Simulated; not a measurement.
# GaGe7 (GaGe7, eight-atom cubic cell): the cost of one run

Computed with an electronic-structure code (DFT LDA, scalar-relativistic, plane waves, PAW, and further levels as typed in the inputs, unless a step's input says otherwise).

## 1. Starting point

The structure is triclinic, space group P1 (No. 1). Conventional cell: a = 5.622 Å, b = 5.622 Å, c = 5.622 Å, α = 90.00°, β = 90.00°, γ = 90.00°. Ga (site symmetry 1) is surrounded by 4 Ge at 2.41 to 2.47 Å. Ge (site symmetry 1) has 4 Ge at 2.42 to 2.45 Å as nearest neighbours. Ge (site symmetry 1) is surrounded by 4 Ge at 2.43 to 2.45 Å. Ge (site symmetry 1) is surrounded by 4 Ge at 2.42 to 2.44 Å. Around Ge (site symmetry 1) lie 1 Ga at 2.41 Å and 3 Ge at 2.42 to 2.45 Å. Ge (site symmetry 1) is surrounded by 1 Ga at 2.42 Å and 3 Ge at 2.43 to 2.44 Å. Ge (site symmetry 1) has 3 Ge at 2.42 to 2.43 Å and 1 Ga at 2.47 Å as nearest neighbours. Ge (site symmetry 1) is surrounded by 1 Ga at 2.43 Å and 3 Ge at 2.43 to 2.44 Å.

Structure file:

```
Ga Ge
1.0
     5.62170    0.00000    0.00000
     0.00000    5.62170    0.00000
     0.00000    0.00000    5.62170
Ga Ge
1 7
Direct
  0.00078 0.99941 0.00432
  0.99955 0.50019 0.50281
  0.49838 0.99895 0.50033
  0.49941 0.49788 0.99964
  0.24936 0.25107 0.24704
  0.24875 0.75205 0.75330
  0.74731 0.25115 0.74826
  0.74848 0.74845 0.24925
```

## 2. Relaxing cell and atoms: GaGe7 defect cell, no spin

input.yaml reads:

```yaml
crystal:
  lattice:
    - [5.6217, 0.0, 0.0]
    - [0.0, 5.6217, 0.0]
    - [0.0, 0.0, 5.6217]
  atoms:
    - { symbol: Ga, position: [0.0007848649, -0.0005885589, 0.0043239077] }
    - { symbol: Ge, position: [-0.0004484269, 0.5001949763, 0.5028149512] }
    - { symbol: Ge, position: [0.498382638, -0.0010524159, 0.5003337126] }
    - { symbol: Ge, position: [0.4994132203, 0.4978782848, -0.0003644387] }
    - { symbol: Ge, position: [0.2493617074, 0.2510734682, 0.2470386386] }
    - { symbol: Ge, position: [0.2487545066, 0.7520481189, 0.7533038601] }
    - { symbol: Ge, position: [0.7473118815, 0.2511470685, 0.7482556738] }
    - { symbol: Ge, position: [0.7484758113, 0.7484490827, 0.2492484339] }
scf:
  occupations: { method: gaussian, width: 0.1 }
output:
  forces: true
  stress: false
  eigenvalues: true
hamiltonian:
  xc: lda
relax:
  f_tol: 0.01
  max_steps: 80
  cell: { stress_tol: 0.05, fix: [shape] }
kpoints:
  mp_grid: { grid: [5, 5, 5], shift: [0.5, 0.5, 0.5] }
```

Started as:

```sh
> dft run input.yaml --threads 8 --pin off --max-ram 24576MiB --backend cpu --events-out ev --progress --plain --runs-dir out
```

**Question.** How long does this run take on 8 threads of Intel Xeon at 2.70GHz, shared host, and how much memory does it need?

About 50 s, with a peak of 1.1 GiB.
